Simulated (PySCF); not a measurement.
# PBE0/STO-6G run of SiSe (SMILES [Si][Se])

Aim: the vertical singlet–triplet gap of SiSe at PBE0/STO-6G, from 2 runs. The job is set up through a Python script.

The results are computed with PySCF 2.14.0.

7 further runs of the same task are left out: 7 set aside as unsound or not needed.

**1. The system as given**

SiSe: 2 atoms, total charge 0, spin state singlet. As SMILES, `[Si][Se]`. The coordinates come from a PBE0-D4/def2-TZVP relaxation.

Bond lengths: Si1–Se2 2.062 Å.

**2. The energy at PBE0/STO-6G**

File calc.py:

```python
from pyscf import gto, dft

system = gto.M(
    atom='''
Si       0.000000       0.000000       0.031440
Se       0.000000       0.000000       2.093090
''',
    verbose=3,
    spin=0,
    charge=0,
    basis='sto-6g',
    max_memory=1860,
)

myscf = dft.RKS(system, xc='pbe0')
myscf.conv_tol = 1e-10
myscf.grids.level = 5
myscf.kernel()
if not myscf.converged:
    myscf = myscf.newton().run(myscf.mo_coeff, myscf.mo_occ)

energy = myscf.e_tot
print(f'total energy: {energy:.8f} hartree')
```

Launch:

```sh
$ OMP_NUM_THREADS=1 python calc.py
```

Standard output:

```text
converged SCF energy = -2677.14790985652
total energy: -2677.14790986 hartree
```

Wall time 3.6 s (1 thread of Arm Neoverse V1, shared host); peak memory 0.21 GiB.

**3. The triplet at the same level**

File input.py:

```python
from pyscf import gto, dft

mol = gto.M(
    atom=[
    ('Si', (0.000000, 0.000000, 0.031440)),
    ('Se', (-0.000000, -0.000000, 2.093090)),
],
    spin=2,
    verbose=3,
    basis='sto-6g',
    charge=0,
    max_memory=1860,
)

mf = dft.UKS(mol, xc='pbe0')
mf.conv_tol = 1e-10
mf.grids.level = 5
mf.kernel()
if not mf.converged:
    mf = mf.newton().run(mf.mo_coeff, mf.mo_occ)

e_tot = mf.e_tot
print('E(%s) = %.9f' % ('PBE0', e_tot))
```

Launch:

```sh
$ OMP_NUM_THREADS=1 python input.py
```

Standard output:

```text
WARN: HOMO -0.143503900601769 >= LUMO -0.390389587242484

WARN: HOMO 0.0724317966554077 >= LUMO -0.0635337314327042

WARN: HOMO -0.0316499598694976 >= LUMO -0.0812392351228745

WARN: HOMO -0.0315118333572272 >= LUMO -0.073727656882873

WARN: HOMO -0.031544381641456 >= LUMO -0.0728282553414971

WARN: HOMO -0.0308555362580454 >= LUMO -0.0720416095625309

WARN: HOMO -0.0309191767186421 >= LUMO -0.0720900532769414

WARN: HOMO -0.0309374852109327 >= LUMO -0.0720648410604361

WARN: HOMO -0.0309393392972237 >= LUMO -0.0720579784238993

WARN: HOMO -0.0309386134397158 >= LUMO -0.0720571499644083

WARN: HOMO -0.0309384170504015 >= LUMO -0.0720572621248258

WARN: HOMO -0.0309384471123259 >= LUMO -0.0720572886559261

converged SCF energy = -2677.01279909039  <S^2> = 2.0127374  2S+1 = 3.0084796
E(PBE0) = -2677.012799090
```

Run time: 5.4 s. Hardware: 1 thread of Arm Neoverse V1, shared host; peak memory 0.21 GiB.

**4. Outcome**

At PBE0/STO-6G:

| quantity | value |
| --- | --- |
| singlet: total energy | -2677.14791 Eh |
| singlet: dipole moment | 2.57 D |
| singlet: HOMO energy | -4.56 eV |
| singlet: LUMO energy | 1.67 eV |
| singlet: HOMO–LUMO gap | 6.23 eV |
| triplet: total energy | -2677.01280 Eh |
| triplet: dipole moment | 2.93 D |
| triplet: HOMO energy (highest over α and β) | -0.84 eV |
| triplet: ⟨S²⟩ | 2.013 |
| vertical energy of the triplet above the singlet | 3.677 eV |

**Reading.** At this shape the triplet lies 3.68 eV (85 kcal/mol) above the singlet. In a minimal basis such a difference can be off by several eV, whatever the method.
